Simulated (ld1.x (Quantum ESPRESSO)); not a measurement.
# Pseudopotential generation for Sb: PAW, LDA (PW92)

Aim: build the potential from the settings below, then test how well it stands in for the atom: other configurations, scattering, ghost states and the plane-wave cutoff that it needs.

The numbers are computed with ld1.x (Quantum ESPRESSO) 7.5 (LDA (PW92), scalar-relativistic, spin-unpolarised reference atom).

## Step 1: The atom and the settings

The settings as typed:

```
element                 : antimony (Sb, Z = 51)
type                    : PAW
frozen core             : [Ar] 3d10
valence charge          : 23
reference configuration : 4s2 4p6 4d10 5s2 5p3
partial waves           : 4s (bound): rcut 1.05, rcutus 1.20 bohr; 5s (bound): rcut 1.05, rcutus 1.20 bohr; 4p (bound): rcut 1.40, rcutus 1.70 bohr; 5p (bound): rcut 1.40, rcutus 1.70 bohr; 4d (bound): rcut 1.30, rcutus 1.70 bohr; 4d channel at -0.25 Ry: rcut 1.30, rcutus 1.70 bohr
local potential         : all-electron potential smoothed inside 1.65 bohr (lloc = -1)
core correction         : a·sin(br)/r model core inside 0.75 bohr
augmentation charge     : BESSEL, radius 1.05 bohr
```

The outer shells as boxes (Hund's rule for the drawing; the calculation is spin-unpolarised):

```
[Ar] core
3d [↑↓][↑↓][↑↓][↑↓][↑↓]
4s [↑↓]
4p [↑↓][↑↓][↑↓]
4d [↑↓][↑↓][↑↓][↑↓][↑↓]
5s [↑↓]
5p [↑ ][↑ ][↑ ]
```

The nodes and maxima of the atom's own shells, from an earlier all-electron run, set the scale for the radii.

All-electron outer shells of the reference configuration (LDA (PW92), scalar-relativistic, ld1.x):

| shell | level (eV) | outermost node (bohr) | outermost maximum (bohr) |
| --- | --- | --- | --- |
| 3p | -749.96 | 0.13 | 0.30 |
| 3d | -516.12 | – | 0.24 |
| 4s | -148.50 | 0.39 | 0.73 |
| 4p | -101.61 | 0.39 | 0.76 |
| 4d | -33.56 | 0.38 | 0.84 |
| 5s | -13.09 | 0.95 | 1.88 |
| 5p | -4.99 | 1.04 | 2.32 |

## Step 2: Generating the potential

The input, Sb.in:

```
 &input
   title='Sb', zed=51., rel=1, dft='PW', iswitch=3,
   config='[Kr] 4d10 5s2 5p3',
   nld=3, rlderiv=1.85, eminld=-13.0, emaxld=5.0, deld=0.04
 /
 &inputp
   pseudotype=3, lpaw=.true., tm=.true., lloc=-1, rcloc=1.65,
   nlcc=.true., rcore=0.75,
   which_augfun='BESSEL', rmatch_augfun=1.05,
   file_pseudopw='Sb.UPF', file_wfcaegen='ae.wfc', file_wfcncgen='nc.wfc', file_beta='beta', file_chi='chi', file_wfcusgen='us.wfc'
 /
6
4S  1  0   2.00   0.00  1.05  1.20  0.0
5S  2  0   2.00   0.00  1.05  1.20  0.0
4P  2  1   6.00   0.00  1.40  1.70  0.0
5P  3  1   3.00   0.00  1.40  1.70  0.0
4D  3  2  10.00   0.00  1.30  1.70  0.0
4D  3  2   0.00  -0.25  1.30  1.70  0.0
 &test
   configts(1)='4s2 4p6 4d10 5s2 5p3'
 /
```

Launch:

```bash
$ ld1.x < Sb.in > Sb.out
```

Output in Sb.out (without the banner and most projector matrices):

```text
     Program LD1 v.7.5
     --------------------------- All-electron run ----------------------------

     Sb
     scalar relativistic calculation

     atomic number is 51.00
     dft =PW   lsd =0 sic =0 latt =0  beta=0.20 tr2=1.0E-14
     Exchange-correlation= PW
                           (   1   4   0   0   0   0   0)
     mesh =1243 r(mesh) =  98.80758 a.u. xmin = -7.00 dx = 0.01250
     1 Ry =  13.60569312 eV, c = 137.03599908

     n l     nl                  e(Ry)          e(Ha)          e(eV)
     1 0     1S 1( 2.00)     -2224.8633     -1112.4317    -30270.8078
     2 0     2S 1( 2.00)      -338.6274      -169.3137     -4607.2603
     2 1     2P 1( 6.00)      -304.1820      -152.0910     -4138.6070
     3 0     3S 1( 2.00)       -66.3499       -33.1749      -902.7364
     3 1     3P 1( 6.00)       -55.1207       -27.5603      -749.9548
     4 0     4S 1( 2.00)       -10.9142        -5.4571      -148.4955
     4 1     4P 1( 6.00)        -7.4679        -3.7340      -101.6061
     3 2     3D 1(10.00)       -37.9340       -18.9670      -516.1182
     4 2     4D 1(10.00)        -2.4665        -1.2332       -33.5583
     5 0     5S 1( 2.00)        -0.9618        -0.4809       -13.0853
     5 1     5P 1( 3.00)        -0.3670        -0.1835        -4.9927

     final scf error:  8.4E-15 reached in  36 iterations

     Etot =  -12951.934647 Ry,   -6475.967323 Ha, -176220.048155 eV

     Ekin =   13543.010712 Ry,    6771.505356 Ha,  184262.047709 eV
     Encl =  -31335.942556 Ry,  -15667.971278 Ha, -426347.218133 eV
     Eh   =    5170.143085 Ry,    2585.071543 Ha,   70343.380223 eV
     Exc  =    -329.145889 Ry,    -164.572944 Ha,   -4478.257954 eV

     normalization and overlap integrals

     s(1S/1S) =  1.000000  <r> =   0.0284  <r2> =    0.0011  r(max) =   0.0184
     s(2S/2S) =  1.000000  <r> =   0.1227  <r2> =    0.0178  r(max) =   0.1034
     s(2P/2P) =  1.000000  <r> =   0.1072  <r2> =    0.0140  r(max) =   0.0826
     s(3S/3S) =  1.000000  <r> =   0.3311  <r2> =    0.1253  r(max) =   0.2991
     s(3P/3P) =  1.000000  <r> =   0.3292  <r2> =    0.1257  r(max) =   0.2954
     s(4S/4S) =  1.000000  <r> =   0.7907  <r2> =    0.7076  r(max) =   0.7266
     s(4P/4P) =  1.000000  <r> =   0.8524  <r2> =    0.8303  r(max) =   0.7639
     s(3D/3D) =  1.000000  <r> =   0.3057  <r2> =    0.1108  r(max) =   0.2449
     s(4D/4D) =  1.000000  <r> =   1.0318  <r2> =    1.2596  r(max) =   0.8442
     s(5S/5S) =  1.000000  <r> =   2.2153  <r2> =    5.5935  r(max) =   1.8789
     s(5P/5P) =  1.000000  <r> =   2.9039  <r2> =    9.8264  r(max) =   2.3237

     ------------------------ End of All-electron run ------------------------

     --------------------- Generating PAW atomic setup --------------------

      Generating local potential from pseudized AE potential:
      Matching radius rcloc =   1.6500

      Local pseudo, rcloc= 1.638 Estimated cut-off energy=     9.31 Ry

      Computing core charge for nlcc:

       r > 0.75 : true rho core
       r < 0.75 : rho core = a sin(br)/r    a=   4.70  b=   3.77

      Integrated core pseudo-charge :   1.08
      Wfc-us  4S rcutus= 1.213  Estimated cut-off energy=    37.09 Ry
      Wfc-us  5S rcutus= 1.213  Estimated cut-off energy=    74.00 Ry
      Wfc-us  4P rcutus= 1.679  Estimated cut-off energy=    31.66 Ry
      Wfc-us  5P rcutus= 1.679  Estimated cut-off energy=    24.29 Ry
      Wfc-us  4D rcutus= 1.679  Estimated cut-off energy=    42.78 Ry
      Wfc-us  4D rcutus= 1.679  Estimated cut-off energy=    73.16 Ry

     Required augmentation: BESSEL   radius:    1.050000
     Suggested rho cutoff for augmentation:  88.82 Ry

     Estimated PAW energy = -762.015347 Ryd

     The PAW screened D coefficients
     5.35652     2.85716     0.00000     0.00000     0.00000     0.00000
     2.85716     1.01962     0.00000     0.00000     0.00000     0.00000
     0.00000     0.00000    -5.52466    -0.94075     0.00000     0.00000
     0.00000     0.00000    -0.94075     0.17933     0.00000     0.00000
     0.00000     0.00000     0.00000     0.00000    -2.67227    -1.56301
     0.00000     0.00000     0.00000     0.00000    -1.56301    -3.31478

     The PAW descreened D coefficients (US)
    -1.86343    -0.65153     0.00000     0.00000     0.00000     0.00000
    -0.65153    -0.65509     0.00000     0.00000     0.00000     0.00000
     0.00000     0.00000     6.54363     2.93315     0.00000     0.00000
     0.00000     0.00000     2.93315     0.63043     0.00000     0.00000
     0.00000     0.00000     0.00000     0.00000     7.45819    -0.76800
     0.00000     0.00000     0.00000     0.00000    -0.76800    -8.77514

     ------------------- End of pseudopotential generation -------------------

     [... the all-electron block is printed once more ...]


     Computing logarithmic derivative in   1.84401
     Computing logarithmic derivative in   1.84401
     Computing the partial wave expansion
     R is outside the sphere for l=    0 j= 0.00
     R is outside the sphere for l=    0 j= 0.00
     R is outside the sphere for l=    1 j= 0.00
     R is outside the sphere for l=    1 j= 0.00
     R is outside the sphere for l=    2 j= 0.00
     R is outside the sphere for l=    2 j= 0.00

     ---------------------- Testing the pseudopotential ----------------------

     Sb
     scalar relativistic calculation

     atomic number is 51.00   valence charge is 23.00
     dft = SLA  PW   NOGX NOGC   lsd =0 sic =0 latt =0  beta=0.20 tr2=1.0E-14
     mesh =1243 r(mesh) =  98.80758 xmin = -7.00 dx = 0.01250

     n l     nl             e AE (Ry)        e PS (Ry)    De AE-PS (Ry)
     1 0     4S   1( 2.00)      -10.91422      -10.91351       -0.00070
     2 1     4P   1( 6.00)       -7.46791       -7.46724       -0.00067
     3 2     4D   1(10.00)       -2.46649       -2.46596       -0.00053
     2 0     5S   1( 2.00)       -0.96175       -0.96165       -0.00010
     3 1     5P   1( 3.00)       -0.36695       -0.36693       -0.00002

     eps = 5.6E-15  iter = 11

     Etot =  -12951.934647 Ry,   -6475.967323 Ha, -176220.048155 eV
     Etotps =  -762.015340 Ry,    -381.007670 Ha,  -10367.746874 eV

     Ekin =     626.722060 Ry,     313.361030 Ha,    8526.988020 eV
     Encl =   -1458.825806 Ry,    -729.412903 Ha,  -19848.336230 eV
     Ehrt =     399.235450 Ry,     199.617725 Ha,    5431.875013 eV
     Ecxc =    -329.147044 Ry,    -164.573522 Ha,   -4478.273677 eV
     (Ecc =      -1.483162 Ry,      -0.741581 Ha,     -20.179444 eV)

     ---------------------- End of pseudopotential test ----------------------
```

It took 2.9 s on 1 thread of Neoverse-V1, shared host. This counts the later configuration tests of the new file too.

Partial waves on a coarse radial grid (AE all-electron, PS pseudo):

| r (bohr) | 4d AE | 4d PS | 5p AE | 5p PS |
| --- | --- | --- | --- | --- |
| 0.085 | -0.2532 | 0.0016 | -0.1006 | -0.0012 |
| 0.170 | -0.5568 | 0.0121 | 0.1138 | -0.0044 |
| 0.255 | -0.4830 | 0.0392 | 0.1800 | -0.0089 |
| 0.340 | -0.1617 | 0.0878 | 0.0777 | -0.0136 |
| 0.425 | 0.2218 | 0.1591 | -0.0762 | -0.0169 |
| 0.510 | 0.5593 | 0.2507 | -0.2032 | -0.0173 |
| 0.595 | 0.8093 | 0.3568 | -0.2740 | -0.0131 |
| 0.680 | 0.9679 | 0.4690 | -0.2878 | -0.0029 |
| 0.765 | 1.0490 | 0.5775 | -0.2563 | 0.0146 |
| 0.850 | 1.0708 | 0.6725 | -0.1936 | 0.0399 |
| 0.935 | 1.0512 | 0.7458 | -0.1126 | 0.0733 |
| 1.020 | 1.0046 | 0.7920 | -0.0230 | 0.1143 |
| 1.105 | 0.9417 | 0.8087 | 0.0681 | 0.1621 |
| 1.190 | 0.8703 | 0.7974 | 0.1562 | 0.2150 |
| 1.275 | 0.7958 | 0.7624 | 0.2382 | 0.2712 |
| 1.360 | 0.7218 | 0.7101 | 0.3127 | 0.3285 |
| 1.445 | 0.6505 | 0.6481 | 0.3788 | 0.3848 |
| 1.530 | 0.5833 | 0.5833 | 0.4363 | 0.4377 |
| 1.615 | 0.5210 | 0.5210 | 0.4855 | 0.4856 |
| 1.700 | 0.4638 | 0.4638 | 0.5268 | 0.5268 |
| 1.785 | 0.4118 | 0.4118 | 0.5608 | 0.5608 |
| 1.870 | 0.3649 | 0.3649 | 0.5880 | 0.5880 |
| 1.955 | 0.3227 | 0.3227 | 0.6092 | 0.6092 |
| 2.040 | 0.2850 | 0.2850 | 0.6249 | 0.6249 |
| 2.125 | 0.2514 | 0.2514 | 0.6358 | 0.6358 |
| 2.210 | 0.2215 | 0.2215 | 0.6424 | 0.6424 |

(Continued in part 2 of 2.)
